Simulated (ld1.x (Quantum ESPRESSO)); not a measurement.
**An RRKJ potential for ytterbium, from input to tests**

Task: generate the file, and judge it by its errors in other configurations, its logarithmic derivatives, its ghosts and its cutoff.

The numbers are computed with ld1.x (Quantum ESPRESSO) 7.5 (LDA (PW92), scalar-relativistic, spin-unpolarised reference atom).

15 further runs of the same task are left out: 8 that didn't finish, 7 set aside as unsound or not needed.

## Step 1: Settings

The settings as typed:

```json
{
  "element": "ytterbium (Yb, Z = 70)",
  "type": "norm-conserving RRKJ (Kleinman–Bylander form)",
  "frozen core": "[Kr] 4d10",
  "valence charge": "24",
  "reference configuration": "4f14 5s2 5p6 5d0 6s2 6p0",
  "partial waves": "5p (bound): rc 2.20 bohr; 5d (bound, empty): rc 2.25 bohr; 4f (bound): rc 0.55 bohr; 5s (bound): rc 1.60 bohr",
  "occupied shells without a wave": "6s",
  "local potential": "the s channel",
  "core correction": "Bessel-smoothed model core inside 0.35 bohr"
}
```

The outer shells as boxes (Hund's rule for the drawing; the calculation is spin-unpolarised):

```
[Kr] core
4d [↑↓][↑↓][↑↓][↑↓][↑↓]
4f [↑↓][↑↓][↑↓][↑↓][↑↓][↑↓][↑↓]
5s [↑↓]
5p [↑↓][↑↓][↑↓]
5d [  ][  ][  ][  ][  ]
6s [↑↓]
6p [  ][  ][  ]
```

An earlier all-electron run gives the scale for the radii.

All-electron outer shells of the reference configuration (LDA (PW92), scalar-relativistic, ld1.x):

```tsv
shell	level (eV)	outermost node (bohr)	outermost maximum (bohr)
4p	-337.61	0.26	0.48
4d	-177.78	0.24	0.49
5s	-55.10	0.58	1.07
5p	-27.59	0.62	1.24
6s	-4.08	1.46	3.20
4f	-3.24	–	0.49
6p	-1.16	1.81	4.66
5d	-0.83	0.70	2.12
```

## Step 2: The generation run

Yb.in reads:

```
 &input
   title='Yb', zed=70., rel=1, dft='PW', iswitch=3,
   config='[Xe] 4f14 5d0 6s2 6p0',
   nld=4, rlderiv=2.45, eminld=-6.0, emaxld=5.0, deld=0.02
 /
 &inputp
   pseudotype=2, tm=.false., lloc=0,
   nlcc=.true., new_core_ps=.true., rcore=0.35,
   file_pseudopw='Yb.UPF', file_wfcaegen='ae.wfc', file_wfcncgen='nc.wfc', file_beta='beta', file_chi='chi'
 /
4
5P  2  1   6.00   0.00  2.20  2.20  0.0
5D  3  2   0.00   0.00  2.25  2.25  0.0
4F  4  3  14.00   0.00  0.55  0.55  0.0
5S  1  0   2.00   0.00  1.60  1.60  0.0
 &test
   configts(1)='4f14 5s2 5p6 5d0 6s2 6p0'
 /
```

Started as:

```
$ ld1.x < Yb.in > Yb.out
```

What the program wrote to Yb.out (without the banner and most projector matrices):

```text
     Program LD1 v.7.5
     --------------------------- All-electron run ----------------------------

     Yb
     scalar relativistic calculation

     atomic number is 70.00
     dft =PW   lsd =0 sic =0 latt =0  beta=0.20 tr2=1.0E-14
     Exchange-correlation= PW
                           (   1   4   0   0   0   0   0)
     mesh =1269 r(mesh) =  99.63413 a.u. xmin = -7.00 dx = 0.01250
     1 Ry =  13.60569312 eV, c = 137.03599908

     n l     nl                  e(Ry)          e(Ha)          e(eV)
     1 0     1S 1( 2.00)     -4497.5236     -2248.7618    -61191.9253
     2 0     2S 1( 2.00)      -762.0749      -381.0374    -10368.5572
     2 1     2P 1( 6.00)      -671.8919      -335.9460     -9141.5555
     3 0     3S 1( 2.00)      -171.7298       -85.8649     -2336.5028
     3 1     3P 1( 6.00)      -144.5492       -72.2746     -1966.6917
     4 0     4S 1( 2.00)       -33.7396       -16.8698      -459.0508
     4 1     4P 1( 6.00)       -24.8136       -12.4068      -337.6056
     3 2     3D 1(10.00)      -111.4019       -55.7009     -1515.6996
     5 0     5S 1( 2.00)        -4.0499        -2.0250       -55.1017
     5 1     5P 1( 6.00)        -2.0275        -1.0137       -27.5850
     4 2     4D 1(10.00)       -13.0666        -6.5333      -177.7806
     4 3     4F 1(14.00)        -0.2383        -0.1192        -3.2424
     5 2     5D 1( 0.00)        -0.0607        -0.0304        -0.8263
     6 0     6S 1( 2.00)        -0.2998        -0.1499        -4.0786
     6 1     6P 1( 0.00)        -0.0849        -0.0424        -1.1551

     final scf error:  6.4E-15 reached in  34 iterations

     Etot =  -28102.347740 Ry,  -14051.173870 Ha, -382351.919382 eV

     Ekin =   30621.671513 Ry,   15310.835757 Ha,  416629.065524 eV
     Encl =  -69197.461591 Ry,  -34598.730795 Ha, -941479.427292 eV
     Eh   =   11041.732869 Ry,    5520.866435 Ha,  150230.428963 eV
     Exc  =    -568.290531 Ry,    -284.145266 Ha,   -7731.986576 eV

     normalization and overlap integrals

     s(1S/1S) =  1.000000  <r> =   0.0197  <r2> =    0.0005  r(max) =   0.0125
     s(2S/2S) =  1.000000  <r> =   0.0834  <r2> =    0.0082  r(max) =   0.0708
     s(2P/2P) =  1.000000  <r> =   0.0742  <r2> =    0.0067  r(max) =   0.0572
     s(3S/3S) =  1.000000  <r> =   0.2169  <r2> =    0.0538  r(max) =   0.1997
     s(3P/3P) =  1.000000  <r> =   0.2164  <r2> =    0.0543  r(max) =   0.1972
     s(4S/4S) =  1.000000  <r> =   0.4881  <r2> =    0.2691  r(max) =   0.4557
     s(4P/4P) =  1.000000  <r> =   0.5185  <r2> =    0.3061  r(max) =   0.4790
     s(3D/3D) =  1.000000  <r> =   0.1962  <r2> =    0.0451  r(max) =   0.1595
     s(5S/5S) =  1.000000  <r> =   1.2076  <r2> =    1.6459  r(max) =   1.0661
     s(5P/5P) =  1.000000  <r> =   1.4523  <r2> =    2.4136  r(max) =   1.2386
     s(4D/4D) =  1.000000  <r> =   0.5603  <r2> =    0.3648  r(max) =   0.4912
     s(4F/4F) =  1.000001  <r> =   0.7910  <r2> =    0.8855  r(max) =   0.4851
     s(5D/5D) =  1.000000  <r> =   3.7019  <r2> =   18.1484  r(max) =   2.1202
     s(6S/6S) =  1.000000  <r> =   3.8712  <r2> =   17.1430  r(max) =   3.2027
     s(6P/6P) =  1.000000  <r> =   5.7226  <r2> =   37.9885  r(max) =   4.6600

     ------------------------ End of All-electron run ------------------------

     --------------------- Generating NC pseudopotential ---------------------

      Generating local pot.: lloc=0, matching radius rcloc =   1.6000

      Computing core charge for nlcc:

       r > 0.35 : true rho core
      Core charge pseudized with two Bessel functions
      Integrated core pseudo-charge :  29.66

      Wfc   5P  rcut= 2.174  Estimated cut-off energy=       38.72 Ry
      This function has    0 nodes for 0 < r <    2.174

      Wfc   5D  rcut= 2.229  Estimated cut-off energy=       46.26 Ry
      This function has    0 nodes for 0 < r <    2.229

      Wfc   4F  rcut= 0.550  Estimated cut-off energy=      967.01 Ry
      This function has    0 nodes for 0 < r <    0.550

     ------------------- End of pseudopotential generation -------------------

     [... the all-electron block is printed once more ...]


     Computing logarithmic derivative in   2.44801
     Message from routine compute phi:
     negative determinant

      ld=  -0.175500 f2ae  0.090935 faenor  0.555712
     Computing logarithmic derivative in   2.44801
     Computing the partial wave expansion
       no projector for channel:   0
     R is outside the sphere for l=    1 j= 0.00
     R is outside the sphere for l=    2 j= 0.00
     R is outside the sphere for l=    3 j= 0.00

     ---------------------- Testing the pseudopotential ----------------------

     Yb
     scalar relativistic calculation

     atomic number is 70.00   valence charge is 24.00
     dft =PW   lsd =0 sic =0 latt =0  beta=0.20 tr2=1.0E-14
     mesh =1269 r(mesh) =  99.63413 xmin = -7.00 dx = 0.01250

     n l     nl             e AE (Ry)        e PS (Ry)    De AE-PS (Ry)
     4 3     4F   1(14.00)       -0.23831       -0.23831        0.00000
     1 0     5S   1( 2.00)       -4.04990       -4.04991        0.00001
     2 1     5P   1( 6.00)       -2.02746       -2.02746       -0.00000
     3 2     5D   1( 0.00)       -0.06073       -0.06073       -0.00000
     2 0     6S   1( 2.00)       -0.29977       -0.31953        0.01976  !
     3 1     6P   1( 0.00)       -0.08490       -0.08605        0.00115

     eps = 9.8E-15  iter = 16

     Etot =  -28102.347740 Ry,  -14051.173870 Ha, -382351.919382 eV
     Etotps =  -625.906627 Ry,    -312.953313 Ha,   -8515.893489 eV

     Ekin =     712.422191 Ry,     356.211095 Ha,    9692.997700 eV
     Encl =    -985.203827 Ry,    -492.601913 Ha,  -13404.380931 eV
     Ehrt =     481.472015 Ry,     240.736008 Ha,    6550.760488 eV
     Ecxc =    -195.820946 Ry,     -97.910473 Ha,   -2664.279694 eV
     (Ecc =    -127.283583 Ry,     -63.641792 Ha,   -1731.781371 eV)
     Epseu=    -638.776060 Ry,    -319.388030 Ha,   -8690.991052 eV

     ---------------------- End of pseudopotential test ----------------------
```

Wall time 3.4 s (1 thread of Neoverse-V1, shared host). This counts the later configuration tests of the new file too.

All-electron and pseudo partial waves u(r) = r·R(r), from the program's wave files:

```
r (bohr)    5s AE   5s PS
   0.113   0.1784  0.0942
   0.225   0.1324  0.1911
   0.338  -0.4956  0.2961
   0.450  -0.4869  0.4103
   0.563  -0.0682  0.5370
   0.675   0.3992  0.6711
   0.788   0.7592  0.8054
   0.900   0.9722  0.9210
   1.013   1.0632  0.9996
   1.125   1.0646  1.0243
   1.238   1.0093  0.9933
   1.350   0.9227  0.9191
   1.463   0.8209  0.8207
   1.575   0.7173  0.7173
   1.688   0.6168  0.6168
   1.800   0.5251  0.5251
   1.913   0.4425  0.4425
   2.025   0.3707  0.3707
   2.138   0.3082  0.3082
   2.250   0.2554  0.2554
   2.363   0.2105  0.2105
   2.475   0.1732  0.1732
   2.588   0.1418  0.1418
   2.700   0.1161  0.1161
   2.813   0.0946  0.0946
   2.925   0.0771  0.0771
```

(Continued in part 2 of 2.)
